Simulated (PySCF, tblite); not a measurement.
# C₇H₃F₃S₂: excited states

Aim: compute the excited states of C₇H₃F₃S₂ (`FC(F)(F)c1cc2sccc2s1`).

Programs: tblite 0.8.0 and PySCF 2.14.0, with routines of our own; each step states its level. All values are computed. Atoms count from 0.

### Step 1. The system as given

15 atoms, charge 0, multiplicity 1; geometry from: force field or distance geometry start.

### Step 2. Geometry optimisation with GFN2-xTB

Job settings and geometry (Å):

```
{"job": {"kind": "relax", "xc": "GFN2-xTB", "basis": "xTB"}, "charge": 0, "multiplicity": 1}
F      3.336000     1.328700    -0.493400
C      2.864200     0.368400     0.331900
F      3.266300     0.697400     1.601300
F      3.540200    -0.766400     0.012500
C      1.387200     0.179300     0.244200
C      0.695800    -0.961200    -0.133300
C     -0.708800    -0.741000    -0.116500
S     -2.105400    -1.719800    -0.451400
C     -3.129900    -0.402500    -0.089200
C     -2.466000     0.742200     0.281300
C     -1.053700     0.524600     0.257200
S      0.347600     1.500200     0.602400
H      1.170000    -1.896700    -0.387400
H     -4.202100    -0.530100    -0.168300
H     -2.945700     1.685000     0.544200
```

Started as:

```console
> OMP_NUM_THREADS=1 python excited_run.py task.json out
```

One launch serves the whole session: the jobs run in the order shown.

Output:

```text
step      E/eV     max force
  0   -1012.18338    1.549
  1   -1012.25581    0.556
  2   -1012.27055    0.283
  3   -1012.27697    0.182
  4   -1012.28062    0.127
  5   -1012.28268    0.133
  6   -1012.28449    0.136
  7   -1012.28627    0.120
  8   -1012.28729    0.077
  9   -1012.28770    0.038
 10   -1012.28787    0.034
 11   -1012.28797    0.028
 12   -1012.28804    0.027
 13   -1012.28810    0.029
 14   -1012.28818    0.030
 15   -1012.28824    0.022
 16   -1012.28828    0.017
 17   -1012.28831    0.014
 18   -1012.28833    0.013
 19   -1012.28835    0.012
 20   -1012.28836    0.012
 21   -1012.28837    0.013
 22   -1012.28838    0.013
 23   -1012.28840    0.013
 24   -1012.28842    0.010
```

Hardware: 1 thread of Arm Neoverse V1, shared host.

Along the way:

```tsv
step	energy from step 0 (eV)	largest force (eV/Å)
0	0.0000	1.5493
1	-0.0724	0.5563
2	-0.0872	0.2830
3	-0.0936	0.1821
4	-0.0972	0.1267
5	-0.0993	0.1328
6	-0.1011	0.1361
7	-0.1029	0.1202
8	-0.1039	0.0771
9	-0.1043	0.0384
10	-0.1045	0.0341
11	-0.1046	0.0276
12	-0.1047	0.0267
13	-0.1047	0.0292
14	-0.1048	0.0299
15	-0.1049	0.0222
16	-0.1049	0.0168
17	-0.1049	0.0142
18	-0.1049	0.0126
19	-0.1050	0.0117
20	-0.1050	0.0117
21	-0.1050	0.0132
22	-0.1050	0.0132
23	-0.1050	0.0127
24	-0.1050	0.0097
```

Close pairs (by a distance rule), those that changed most:

```tsv
bond	before (Å)	after (Å)	change (Å)
C6–C10	1.364	1.393	+0.029
C1–F2	1.372	1.346	-0.026
C4–S11	1.719	1.741	+0.023
S7–C8	1.708	1.729	+0.022
C4–C5	1.386	1.365	-0.021
C9–C10	1.429	1.409	-0.020
C1–F3	1.359	1.341	-0.018
C10–S11	1.742	1.725	-0.017
```

The next job starts from the end point, and lists it.

### Step 3. Harmonic vibrations with GFN2-xTB

Job settings and geometry (Å):

```
{"job": {"kind": "ir", "xc": "GFN2-xTB", "basis": "xTB"}, "charge": 0, "multiplicity": 1}
F      3.310803     1.311691    -0.480279
C      2.838823     0.350260     0.334759
F      3.246042     0.685824     1.573049
F      3.492871    -0.774960     0.013320
C      1.365813     0.179797     0.235498
C      0.704335    -0.957405    -0.128242
C     -0.685317    -0.749357    -0.111259
S     -2.071793    -1.719764    -0.450548
C     -3.110606    -0.386610    -0.085061
C     -2.451143     0.743550     0.277488
C     -1.056590     0.539635     0.263774
S      0.319739     1.521767     0.605394
H      1.191334    -1.878607    -0.389196
H     -4.170590    -0.526539    -0.163125
H     -2.928135     1.668708     0.540069
```

Output:

```text
mode    cm-1     km/mol
  1      12.6      0.08
  2      78.5      0.39
  3     118.7      1.16
  4     190.6      0.87
  5     207.6      0.03
  6     268.7      7.91
  7     307.8      1.82
  8     341.2      1.08
  9     388.0      6.50
 10     431.5      3.26
 11     460.2      0.14
 12     470.2      0.29
 13     499.8      5.11
 14     569.0     22.24
 15     570.3      6.76
 16     593.5      0.20
 17     623.8     20.58
 18     708.1      2.52
 19     753.7     17.60
 20     778.3      9.08
 21     820.0      6.51
 22     822.0      6.96
 23     825.8     11.14
 24     895.3     18.99
 25     977.0     57.86
 26    1022.9    304.41
 27    1056.8    213.45
 28    1076.2      3.34
 29    1132.7     53.70
 30    1159.8     32.95
 31    1209.8    318.29
 32    1333.9     19.30
 33    1368.8     39.30
 34    1436.8     10.60
 35    1488.0     38.23
 36    1526.3     38.74
 37    3148.8      0.17
 38    3150.1      1.78
 39    3166.7      1.59
```

The strongest bands and the atoms that carry them (share of the mass-weighted mode):

```tsv
cm⁻¹	km/mol	atoms
977	57.9	C4 30 %, C1 14 %
1023	304.4	C1 74 %, F2 12 %, F0 12 %
1057	213.4	C1 75 %, F3 14 %
1133	53.7	H12 59 %
1210	318.3	C1 48 %, C4 35 %
1369	39.3	C6 27 %, C10 22 %, C5 22 %, C9 19 %
1488	38.2	C9 44 %, C8 39 %
1526	38.7	C4 49 %, C5 36 %
```

### Step 4. Excited states: TDA wB97X-D/def2-SVP

Settings changed since step 3:

```diff
@@ -1,2 +1,2 @@
-{"job": {"kind": "ir", "xc": "GFN2-xTB", "basis": "xTB"}, "charge": 0, "multiplicity": 1}
+{"job": {"kind": "states", "xc": "wB97X-D", "basis": "def2-SVP", "tda": true, "soc": true, "nstates": 5, "ntriplets": 5, "nquad": 4}, "charge": 0, "multiplicity": 1}
 F      3.310803     1.311691    -0.480279
```

Method: TDA wB97X-D/def2-SVP excited states, vertical, gas phase, spin-orbit mean-field couplings.

Output:

```text
coarse grid: 15968 points
cycle   1  E = -1363.2486364545  dE =  2.943e+00  |g| = 9.890e-01  |ddm| = 4.966e+00
cycle   2  E = -1363.2298358292  dE =  1.880e-02  |g| = 1.139e+00  |ddm| = 1.670e+00
cycle   3  E = -1363.4400655821  dE = -2.102e-01  |g| = 7.647e-02  |ddm| = 8.626e-01
cycle   4  E = -1363.4410809381  dE = -1.015e-03  |g| = 4.615e-02  |ddm| = 1.357e-01
cycle   5  E = -1363.4416215190  dE = -5.406e-04  |g| = 1.183e-02  |ddm| = 6.383e-02
cycle   6  E = -1363.4416575566  dE = -3.604e-05  |g| = 2.743e-03  |ddm| = 1.701e-02
cycle   7  E = -1363.4416598129  dE = -2.256e-06  |g| = 1.078e-03  |ddm| = 5.042e-03
final grid: 152880 points
cycle   8  E = -1363.5957705756  dE = -1.357e-04  |g| = 9.976e-03  |ddm| = 6.603e-02
cycle   9  E = -1363.5957734698  dE = -2.894e-06  |g| = 9.469e-03  |ddm| = 1.955e-02
cycle  10  E = -1363.5957897447  dE = -1.627e-05  |g| = 9.616e-04  |ddm| = 9.152e-03
cycle  11  E = -1363.5957899558  dE = -2.111e-07  |g| = 3.660e-04  |ddm| = 1.431e-03
cycle  12  E = -1363.5957899879  dE = -3.215e-08  |g| = 1.424e-04  |ddm| = 5.880e-04
cycle  13  E = -1363.5957899932  dE = -5.297e-09  |g| = 2.855e-05  |ddm| = 1.805e-04
cycle  14  E = -1363.5957899935  dE = -2.979e-10  |g| = 1.226e-05  |ddm| = 6.329e-05
converged SCF energy = -1363.5957899935

Singlet excitations
state   eV       nm        f     d(h-e)  d(exc)  Lambda  PR(NTO)  |dmu|/D   mu/D   main configurations
  1   5.2324   237.0   0.37836   0.443   3.238   0.847   1.184    1.231    4.483   H->L 0.85
  2   5.3567   231.5   0.18633   0.302   3.071   0.833   1.189    0.818    4.069   H-1->L 0.85
  3   6.1921   200.2   0.00002   0.550   2.955   0.509   1.116    1.309    4.267   H->L+2 0.69, H-1->L+2 0.21
  4   6.3702   194.6   0.00008   0.689   3.001   0.534   1.052    1.335    4.155   H-1->L+2 0.72, H->L+2 0.24
  5   6.5154   190.3   0.00172   0.152   3.181   0.810   2.045                     H-2->L 0.52, H->L+1 0.22, H-1->L+1 0.22

Triplet excitations (Tamm-Dancoff)
state   eV     d(h-e)  d(exc)  Lambda  PR(NTO)   main configurations
  1   3.3078   0.096   2.892   0.853   1.128   H->L 0.81, H-1->L 0.12
  2   3.9632   0.189   3.023   0.845   1.062   H-1->L 0.84, H->L 0.12
  3   4.6830   0.085   2.406   0.843   1.988   H->L+1 0.54, H-2->L 0.37
  4   5.6730   0.160   2.691   0.773   1.783   H-1->L+1 0.61, H-2->L 0.20, H-4->L 0.12
  5   5.8365   0.431   2.803   0.515   1.174   H->L+2 0.50, H-1->L+2 0.35
S1 - T1 = 1.9246 eV

Spin-orbit couplings |<S|Hso|T>| (cm-1)
             T1       T2       T3       T4       T5
S0        0.827    1.070    0.109    0.639  175.336
S1        0.297    0.515    0.177    0.294   15.235
S2        0.543    0.539    0.251    0.335   12.312
S3       11.576   13.123   27.293   11.505    0.549
S4       14.173    7.747   11.637   29.885    0.881
S5        0.293    0.154    0.348    0.203   20.181
T1 sublevels (cm-1): 0.000 0.011 0.011   radiative rates (1/s): 0.021 0.0632 0.00708
```

Wall time 53 s (1 thread of Arm Neoverse V1, shared host); peak memory 0.88 GiB.

In short:

```tsv
quantity	value
S1 less T1	1.92 eV
```

### Step 5. Results

| quantity | value |
| --- | --- |
| strongest single infrared mode (GFN2-xTB) | 1210 cm⁻¹, 318 km/mol |
| zero-point energy (GFN2-xTB) | 51.5 kcal/mol |
| S1 less T1 (step 4, TDA wB97X-D/def2-SVP) | 1.92 eV |

What this shows: No mode is imaginary among the 39: a minimum at this level. The strongest single mode, at 1210 cm⁻¹, moves mainly C1 and C4. Unscaled tight-binding wavenumbers are off by several per cent, some by more. Its intensities can rank the bands wrongly. In step 4, the number of triplets below S1 is 3, and the largest singlet-triplet spin-orbit coupling is S0–T5, 175.34 cm⁻¹.
